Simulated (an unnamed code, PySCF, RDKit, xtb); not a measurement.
**CH3F3NV: ranking a sample of isomers**

A sample of isomers of CH3F3NV is drawn. Aim: find which of them has the lowest free energy at 298.15 K, then its properties. The sample is small against all isomers, and the most stable one of this formula need not be in it. One structure proposed beforehand is put among the starts (marked given), to see whether the search confirms or beats it.

The funnel: GFN2-xTB relaxations, single points with a density functional, relaxations at PBE0-D4/def2-SVP, harmonic vibrations (at GFN2-xTB), and a last energy at a higher level. All values are calculated.

1 further run of the same task is left out (set aside as unsound or not needed).

### Step 1. Possible bonding patterns

Isomers were drawn by moving bonds and hydrogen atoms under normal valences; this is a sample, not all of them. O–O, O–halogen and N–halogen bonds and N–N–N chains are not drawn. That gives 1 candidate.

```csv
label,SMILES,spin
c082,C[N]=[V]([F])([F])[F],singlet
```

Candidates are built by distance geometry, with a force field where one applies, in up to four conformers (letters a to d). 6 more come from a given structure, shaken or with two atoms exchanged.

### Step 2. First filter: tight binding

All 9 starts are relaxed the same way. One of them, c082b (drawn by moving bonds, embedded by distance geometry and UFF), in full:

Contents of start.xyz:

```xyz
9
c082b
C     -0.242400    -0.820032    -1.310505
F      1.434751     2.325848    -1.172360
F      1.871449     0.414365     1.283604
F     -0.321934     2.665987     1.407531
N     -0.677722     0.201378    -0.445093
V      0.553226     1.414031     0.278771
H     -1.122476    -1.458812    -1.654687
H      0.462254    -1.492095    -0.820708
H      0.240107    -0.373039    -2.216165
```

Command:

```sh
xtb start.xyz --gfn 2 --opt
```

Output, shortened:

```text
* xtb version 6.7.1
[...]
          :  # basis functions                  33          :
[...]
          :  # electrons                        38          :
[...]
          :  Hamiltonian                  GFN2-xTB          :
[...]
          :  net charge                          0          :
          :  unpaired electrons                  0          :
[...]
   *** convergence criteria satisfied after 45 iterations ***
[...]
   *** GEOMETRY OPTIMIZATION CONVERGED AFTER 16 ITERATIONS ***
[...]
   *** convergence criteria satisfied after 3 iterations ***
[...]
         ::                     SUMMARY                     ::
         :::::::::::::::::::::::::::::::::::::::::::::::::::::
         :: total energy             -22.907264066059 Eh    ::
         :: gradient norm              0.000615062590 Eh/a0 ::
         :: HOMO-LUMO gap              3.151734021731 eV    ::
         ::.................................................::
         :: SCC energy               -23.037072818931 Eh    ::
         :: -> isotropic ES            0.060753837089 Eh    ::
         :: -> anisotropic ES         -0.006620180539 Eh    ::
         :: -> anisotropic XC         -0.001959702160 Eh    ::
         :: -> dispersion             -0.004359586350 Eh    ::
         :: repulsion energy           0.129808752872 Eh    ::
         :: add. restraining           0.000000000000 Eh    ::
         :: total charge               0.000000000000 e     ::
         :::::::::::::::::::::::::::::::::::::::::::::::::::::
[...]
        19        2.0000           -0.4414758             -12.0132 (HOMO)
        20                         -0.3256517              -8.8614 (LUMO)
[...]
     #   Z          covCN         q      C6AA      α(0)
     1   6 C        3.736    -0.049    21.542     6.623
     2   9 F        0.675    -0.257    11.855     4.065
     3   9 F        0.675    -0.257    11.855     4.065
     4   9 F        0.675    -0.257    11.855     4.065
     5   7 N        1.697    -0.119    24.238     7.277
     6  23 V        2.868     0.564   172.649    28.633
     7   1 H        0.923     0.125     1.576     1.963
     8   1 H        0.923     0.125     1.576     1.964
     9   1 H        0.924     0.125     1.575     1.963
[...]
     #   Z sym  total        # sym  WBO       # sym  WBO       # sym  WBO
 ---------------------------------------------------------------------------
     1   6 C    3.966 --     5 N    1.075     8 H    0.914     7 H    0.914
                             9 H    0.914     6 V    0.135
     2   9 F    1.316 --     6 V    1.161
     3   9 F    1.316 --     6 V    1.161
     4   9 F    1.316 --     6 V    1.161
     5   7 N    3.641 --     6 V    2.372     1 C    1.075
     6  23 V    6.181 --     5 N    2.372     2 F    1.161     3 F    1.161
                             4 F    1.161     1 C    0.135
     7   1 H    0.984 --     1 C    0.914
     8   1 H    0.984 --     1 C    0.914
     9   1 H    0.984 --     1 C    0.914
 ---------------------------------------------------------------------------
[...]
molecular dipole:
                 x           y           z       tot (Debye)
 q only:       -0.781      -1.773      -1.246
   full:       -0.322      -0.735      -0.517       2.426
molecular quadrupole (traceless):
[...]
          | TOTAL ENERGY              -22.907264066059 Eh   |
          | GRADIENT NORM               0.000615062590 Eh/α |
          | HOMO-LUMO GAP               3.151734021731 eV   |
           -------------------------------------------------
[...]
```

### Step 3. The minima found

8 of the 9 relaxations converged; 5 ended on a minimum already found. 3 distinct structures remain:

```csv
label,start,SMILES after,spin,energy (kcal/mol)
c082b,drawn,C[N]=[V]([F])([F])[F],singlet,0.0
c745,altered,[CH3][F][V]([N])([F])[F] ‡,singlet,88.0
c570,altered,[CH3][F][V]([N])([F])[F] ‡,singlet,93.1
```

‡ marks the bonded skeleton alone, with all bonds drawn single: no Lewis structure was assigned that passes a check against the bond lengths.

### Step 4. Single points on the low minima

A choice of the minima (the low ones first, few conformers of a pattern, up to a cap) and the lowest that fell apart get a single point at r2SCAN-D4/def2-SVP on the tight-binding geometry, and one at HF/STO-3G for comparison. The lowest singlets are also tried as triplets at the same geometry (label ending in t). The first, c082b:

Contents of input.yaml:

```yaml
crystal:
  periodic: [false, false, false]
  atoms:
    - symbol: C
      position_ang: [-0.260126, -0.824795, -1.320623]
    - symbol: F
      position_ang: [1.442295, 2.470241, -0.841230]
    - symbol: F
      position_ang: [1.828770, 0.766160, 1.342832]
    - symbol: F
      position_ang: [-0.617486, 2.080793, 1.009582]
    - symbol: N
      position_ang: [0.209463, 0.243199, -0.569861]
    - symbol: V
      position_ang: [0.752000, 1.471630, 0.292708]
    - symbol: H
      position_ang: [-1.348515, -0.911784, -1.199908]
    - symbol: H
      position_ang: [0.216557, -1.754772, -0.982265]
    - symbol: H
      position_ang: [-0.025704, -0.663041, -2.380846]
basis:
  gaussian: {orbitals: def2-SVP}
hamiltonian: {xc: r2scan, dispersion: d4}
scf: {lower_state_search: "off"}
output: {orbitals: {seedname: orbitals}}
```

Command:

```sh
dft run input.yaml --threads 2 --pin off --max-ram 5220MiB --events-out events.jsonl --progress --plain --runs-dir runs
```

Output, shortened:

```text
Warning: RAYON_NUM_THREADS=2 ignored (pool sized by the plan → 2); use --threads N
Functional definition: r2SCAN
  name "r2SCAN"
[...]
1330 factors; their error is unknown
[...]
mean field -36402.10891113 eV, -1337.7528282483 hartree, gradient 6.0e-6 eV, S^2 0.000000; 0 other end points of the search recorded, 0 dependent functions left out
reference -36402.10895093 eV, -1337.7528297110 hartree; 33, 33 occupied and 83, 83 virtual orbitals, 1330 factors
Total energy: -36402.15282712 eV, -1337.7544421312 hartree
Checks for a lower state left out: stability, starts, cluster_reference, orbital_swaps, neighbouring_geometries, increment
```

It took 2.3 s on 2 threads of Intel Xeon Platinum 8375C at 2.90GHz (Ice Lake), shared host; peak memory 0.17 GiB.

Relative energies in kcal/mol, each column from its lowest structure that stays in one piece:

```csv
label,SMILES,spin,GFN2-xTB,HF/STO-3G,r2SCAN-D4/def2-SVP
c082b,C[N]=[V]([F])([F])[F],singlet,0.0,0.0,0.0
c745,[CH3][F][V]([N])([F])[F] ‡,singlet,88.0,106.4,64.2
c570,[CH3][F][V]([N])([F])[F] ‡,singlet,93.1,105.2,67.6
c082bt,C[N]=[V]([F])([F])[F],triplet,–,–,71.4
c745t,[CH3][F][V]([N])([F])[F] ‡,triplet,–,–,118.8
```

‡ marks the bonded skeleton alone, with all bonds drawn single: no Lewis structure was assigned that passes a check against the bond lengths.

### Step 5. Relaxing the best candidates

3 candidates are relaxed at PBE0-D4/def2-SVP (chosen among the lowest in one piece). The first, c082b:

Contents of input.yaml:

```yaml
crystal:
  periodic: [false, false, false]
  atoms:
    - {symbol: C, position_ang: [-0.260126, -0.824795, -1.320623]}
    - {symbol: F, position_ang: [1.442295, 2.470241, -0.841230]}
    - {symbol: F, position_ang: [1.828770, 0.766160, 1.342832]}
    - {symbol: F, position_ang: [-0.617486, 2.080793, 1.009582]}
    - {symbol: "N", position_ang: [0.209463, 0.243199, -0.569861]}
    - {symbol: V, position_ang: [0.752000, 1.471630, 0.292708]}
    - {symbol: H, position_ang: [-1.348515, -0.911784, -1.199908]}
    - {symbol: H, position_ang: [0.216557, -1.754772, -0.982265]}
    - {symbol: H, position_ang: [-0.025704, -0.663041, -2.380846]}
basis:
  gaussian:
    orbitals: def2-SVP
hamiltonian:
  xc: pbe0
  dispersion: d4
scf:
  lower_state_search: "off"
relax:
  f_tol: 0.006
```

Command:

```sh
dft run input.yaml --threads 2 --pin off --max-ram 5220MiB --events-out events.jsonl --progress --plain --runs-dir runs
```

Output, shortened:

```text
Warning: RAYON_NUM_THREADS=2 ignored (pool sized by the plan → 2); use --threads N
[...]
Functional definition: PBE0
  name "PBE0"
[...]
1295 factors; integrals over basis functions are off by at most 3.4e-4 eV
[...]
mean field -36390.09370318 eV, -1337.3112775003 hartree, gradient 4.7e-6 eV, S^2 0.000000; 0 other end points of the search recorded, 0 dependent functions left out
[...]
reference -36390.09377501 eV, -1337.3112801401 hartree; 33, 33 occupied and 83, 83 virtual orbitals, 1295 factors
relax step   1: F+E_penalty+E_count = -36390.24357118 eV  Δ(F+E_penalty+E_count) = +0.000e0 eV  max|allowed force component| = 2.586e0 eV/Å  Δτ_max = 0.0000 Å  (19 SCF iters, accepted)
[...]
relax step   4: F+E_penalty+E_count = -36390.53023464 eV  Δ(F+E_penalty+E_count) = -1.180e-3 eV  max|allowed force component| = 2.340e-2 eV/Å  Δτ_max = 0.0050 Å  (17 SCF iters, accepted)
[...]
Atom 0 at    -0.276264    -0.860618    -1.345851 Å, force     0.001909     0.005300     0.003989 eV/Å
Atom 1 at     1.483116     2.552330    -0.810363 Å, force     0.000767     0.001063    -0.001428 eV/Å
Atom 2 at     1.874122     0.823286     1.406033 Å, force     0.001145    -0.000971     0.001161 eV/Å
Atom 3 at    -0.608229     2.156954     1.067213 Å, force    -0.001664     0.000467     0.000683 eV/Å
Atom 4 at     0.201872     0.225393    -0.582535 Å, force     0.000576    -0.000453    -0.000764 eV/Å
Atom 5 at     0.741129     1.447323     0.275611 Å, force    -0.001518    -0.002724    -0.001756 eV/Å
Atom 6 at    -1.369335    -0.957961    -1.231267 Å, force    -0.000931    -0.000782    -0.000420 eV/Å
Atom 7 at     0.197408    -1.800309    -1.014150 Å, force    -0.000055    -0.001245    -0.000349 eV/Å
Atom 8 at    -0.046565    -0.708765    -2.414303 Å, force    -0.000228    -0.000656    -0.001116 eV/Å
Dipole moment:    -0.248718    -0.564444    -0.396614 e Å
Checks for a lower state left out: stability, starts, cluster_reference, orbital_swaps, neighbouring_geometries, increment
```

Run time: 21 s. Hardware: 2 threads of Intel Xeon Platinum 8375C at 2.90GHz (Ice Lake), shared host; peak memory 0.27 GiB.

Energy change by step (eV): 0.0000, -0.2442, -0.2855, -0.2867, -0.2867.

After the run. Bond lengths: C1–N5 1.411 Å, F2–V6 1.718 Å, F3–V6 1.718 Å, F4–V6 1.718 Å, N5–V6 1.588 Å, C1–H7 1.103 Å, C1–H8 1.103 Å, C1–H9 1.103 Å. Some angles: C1–N5–V6 179.9°, F2–V6–F3 111.4°, F2–V6–F4 111.4°, F2–V6–N5 107.5°, F3–V6–F4 111.4°, F3–V6–N5 107.5°, F4–V6–N5 107.5°, N5–C1–H7 110.3°, N5–C1–H8 110.3°, N5–C1–H9 110.3°.

### Step 6. The relaxed candidates

```csv
label,spin,r2SCAN-D4/def2-SVP (kcal/mol),"PBE0-D4/def2-SVP, relaxed (kcal/mol)",time,note
c082b,singlet,0.0,0.0,21 s,
c745,singlet,64.2,55.7,21 s,
c570,singlet,67.6,55.7,3.9 min,same minimum as c745
```

c082b: Bond lengths: C1–N5 1.411 Å, F2–V6 1.718 Å, F3–V6 1.718 Å, F4–V6 1.718 Å, N5–V6 1.588 Å, C1–H7 1.103 Å, C1–H8 1.103 Å, C1–H9 1.103 Å. Some angles: C1–N5–V6 179.9°, F2–V6–F3 111.4°, F2–V6–F4 111.4°, F2–V6–N5 107.5°, F3–V6–F4 111.4°, F3–V6–N5 107.5°, F4–V6–N5 107.5°, N5–C1–H7 110.3°, N5–C1–H8 110.3°, N5–C1–H9 110.3°.

c745: Bond lengths: C1–F2 1.425 Å, F2–V6 2.042 Å, F3–V6 1.746 Å, F4–V6 1.746 Å, N5–V6 1.511 Å, C1–H7 1.096 Å, C1–H8 1.097 Å, C1–H9 1.096 Å. Some angles: C1–F2–V6 126.6°, F2–V6–F3 107.9°, F2–V6–F4 107.8°, F2–V6–N5 100.6°, F3–V6–F4 120.6°, F3–V6–N5 109.0°, F4–V6–N5 109.0°, F2–C1–H7 106.6°, F2–C1–H8 106.7°, F2–C1–H9 106.5°.

c570: Bond lengths: C1–F3 1.425 Å, F2–V6 1.746 Å, F3–V6 2.042 Å, F4–V6 1.746 Å, N5–V6 1.511 Å, C1–H7 1.096 Å, C1–H8 1.096 Å, C1–H9 1.097 Å. Some angles: C1–F3–V6 126.7°, F2–V6–F3 107.8°, F2–V6–F4 120.7°, F2–V6–N5 109.0°, F3–V6–F4 107.8°, F3–V6–N5 100.6°, F4–V6–N5 109.0°, F3–C1–H7 106.5°, F3–C1–H8 106.5°, F3–C1–H9 106.7°.

### Step 7. Harmonic analysis of the finalists

The lowest few in one piece go on as finalists. In this search the thermal terms come from GFN2-xTB at its own nearest minimum. The first, c082b:

Contents of start.xyz:

```xyz
9
c082b
C     -0.276264    -0.860618    -1.345851
F      1.483116     2.552330    -0.810363
F      1.874122     0.823286     1.406033
F     -0.608229     2.156954     1.067213
N      0.201872     0.225393    -0.582535
V      0.741129     1.447323     0.275611
H     -1.369335    -0.957961    -1.231267
H      0.197408    -1.800309    -1.014150
H     -0.046565    -0.708765    -2.414303
```

Command:

```sh
xtb start.xyz --gfn 2 --ohess tight
```

Output, shortened:

```text
* xtb version 6.7.1
[...]
          :  # basis functions                  33          :
[...]
          :  # electrons                        38          :
[...]
          :  Hamiltonian                  GFN2-xTB          :
[...]
          :  net charge                          0          :
          :  unpaired electrons                  0          :
[...]
   *** convergence criteria satisfied after 20 iterations ***
[...]
   *** GEOMETRY OPTIMIZATION CONVERGED AFTER 7 ITERATIONS ***
[...]
   *** convergence criteria satisfied after 3 iterations ***
[...]
         ::                     SUMMARY                     ::
         :::::::::::::::::::::::::::::::::::::::::::::::::::::
         :: total energy             -22.907264488335 Eh    ::
         :: gradient norm              0.000091427773 Eh/a0 ::
         :: HOMO-LUMO gap              3.152600607364 eV    ::
         ::.................................................::
         :: SCC energy               -23.037078776536 Eh    ::
         :: -> isotropic ES            0.060749419348 Eh    ::
         :: -> anisotropic ES         -0.006620462874 Eh    ::
         :: -> anisotropic XC         -0.001961045967 Eh    ::
         :: -> dispersion             -0.004359596259 Eh    ::
         :: repulsion energy           0.129814288200 Eh    ::
         :: add. restraining           0.000000000000 Eh    ::
         :: total charge               0.000000000000 e     ::
         :::::::::::::::::::::::::::::::::::::::::::::::::::::
[...]
        19        2.0000           -0.4414976             -12.0138 (HOMO)
        20                         -0.3256413              -8.8612 (LUMO)
[...]
molecular dipole:
                 x           y           z       tot (Debye)
 q only:       -0.781      -1.772      -1.245
   full:       -0.324      -0.734      -0.516       2.425
molecular quadrupole (traceless):
[...]
          | TOTAL ENERGY              -22.907264488297 Eh   |
          | TOTAL ENTHALPY            -22.851876263592 Eh   |
          | TOTAL FREE ENERGY         -22.893395678082 Eh   |
          | GRADIENT NORM               0.000091897355 Eh/α |
[...]
```

### Step 8. Zero-point energy and free-energy terms

As xtb prints them, at 298.15 K, with its own treatment of low modes:

```csv
label,SMILES,spin,lowest mode (cm⁻¹),zero-point (kcal/mol),G − E (kcal/mol)
c082b,C[N]=[V]([F])([F])[F],singlet,42,29.0,8.7
c745,[CH3][F][V]([N])([F])[F] ‡,singlet,36,28.6,7.2
```

‡ marks the bonded skeleton alone, with all bonds drawn single: no Lewis structure was assigned that passes a check against the bond lengths.

### Step 9. Last filter: a higher level

Single points at CCSD(T)/def2-SVP + MP2/def2-TZVPP - MP2/def2-SVP on the refined geometries decide the order.

c082b, CCSD(T)/def2-SVP:

Contents of input.yaml:

```yaml
basis:
  gaussian:
    orbitals: def2-SVP
crystal:
  periodic: [false, false, false]
  atoms:
    - {symbol: C, position_ang: [-0.276264, -0.860618, -1.345851]}
    - {symbol: F, position_ang: [1.483116, 2.552330, -0.810363]}
    - {symbol: F, position_ang: [1.874122, 0.823286, 1.406033]}
    - {symbol: F, position_ang: [-0.608229, 2.156954, 1.067213]}
    - {symbol: N, position_ang: [0.201872, 0.225393, -0.582535]}
    - {symbol: V, position_ang: [0.741129, 1.447323, 0.275611]}
    - {symbol: H, position_ang: [-1.369335, -0.957961, -1.231267]}
    - {symbol: H, position_ang: [0.197408, -1.800309, -1.014150]}
    - {symbol: H, position_ang: [-0.046565, -0.708765, -2.414303]}
magnetization:
  spin_polarized: false
correlation:
  method: ccsd_t
  frozen_orbitals: {C: 1, V: 5, F: 1, "N": 1, H: 0}
```

Command:

```sh
dft run input.yaml --threads 2 --pin off --max-ram 5220MiB --events-out events.jsonl --progress --plain --runs-dir runs
```

Output, shortened:

```text
Warning: RAYON_NUM_THREADS=2 ignored (pool sized by the plan → 2); use --threads N
Functional definition: HF
  name "HF"
[...]
1179 factors; integrals over basis functions are off by at most 1.1e-3 eV
[...]
mean field -36322.50037451 eV, -1334.8272684883 hartree, gradient 2.8e-6 eV, S^2 0.000000; 6 other end points of the search recorded, 0 dependent functions left out; unrestricted orbitals would lower it
[...]
unrestricted determinant -36324.14933100 eV, -1334.8878665217 hartree, S^2 1.3697
10 core orbitals not correlated: weight in the atoms' cores, before any rotation towards them, 1.000 or more for the frozen orbitals, at most 0.000 for the correlated occupied ones
reference -36322.50037451 eV, -1334.8272684883 hartree; 23, 23 occupied and 83, 83 virtual orbitals, 1179 factors
second order -37.64971188 eV of doubles, -0.00000000 eV of singles
cycle   1  -31.94977668 eV  change     5.7e0 eV  update   4.3e-1
[...]
cycle  14  -35.51583676 eV  change    1.8e-5 eV  update   1.7e-5
perturbative correction -1.93996928 eV, -0.0712925562 hartree
Total energy: -36359.95618056 eV, -1336.2037439721 hartree
```

Run time: 70 s. Hardware: 2 threads of Intel Xeon Platinum 8375C at 2.90GHz (Ice Lake), shared host; peak memory 0.75 GiB.

### Step 10. c082b at MP2/def2-TZVPP

Edit input.yaml of step 9 so:

```diff
@@ -1,4 +1 @@
-basis:
-  gaussian:
-    orbitals: def2-SVP
 crystal:
@@ -15,6 +12,7 @@
     - {symbol: H, position_ang: [-0.046565, -0.708765, -2.414303]}
-magnetization:
-  spin_polarized: false
+basis:
+  gaussian:
+    orbitals: def2-TZVPP
 correlation:
-  method: ccsd_t
+  method: mp2
   frozen_orbitals: {C: 1, V: 5, F: 1, "N": 1, H: 0}
```

Command:

```sh
dft run input.yaml --threads 2 --pin off --max-ram 5220MiB --events-out events.jsonl --progress --plain --runs-dir runs
```

Output, shortened:

```text
Warning: RAYON_NUM_THREADS=2 ignored (pool sized by the plan → 2); use --threads N
Functional definition: HF
  name "HF"
[...]
1704 factors; integrals over basis functions are off by at most 1.1e-3 eV
[...]
mean field -36339.90625096 eV, -1335.4669226497 hartree, gradient 2.0e-6 eV, S^2 0.000000; 2 other end points of the search recorded, 0 dependent functions left out; unrestricted orbitals would lower it
[...]
unrestricted determinant -36341.29339558 eV, -1335.5178992742 hartree, S^2 1.3238
10 core orbitals not correlated: weight in the atoms' cores, before any rotation towards them, 1.000 or more for the frozen orbitals, at most 0.000 for the correlated occupied ones
reference -36339.90625096 eV, -1335.4669226497 hartree; 23, 23 occupied and 228, 228 virtual orbitals, 1704 factors
second order -48.90828056 eV of doubles, -0.00000000 eV of singles
Total energy: -36388.81453152 eV, -1337.2642688090 hartree
```

Run time: 56 s. Hardware: 2 threads of Intel Xeon Platinum 8375C at 2.90GHz (Ice Lake), shared host; peak memory 0.85 GiB.

(Continued in part 2 of 2.)
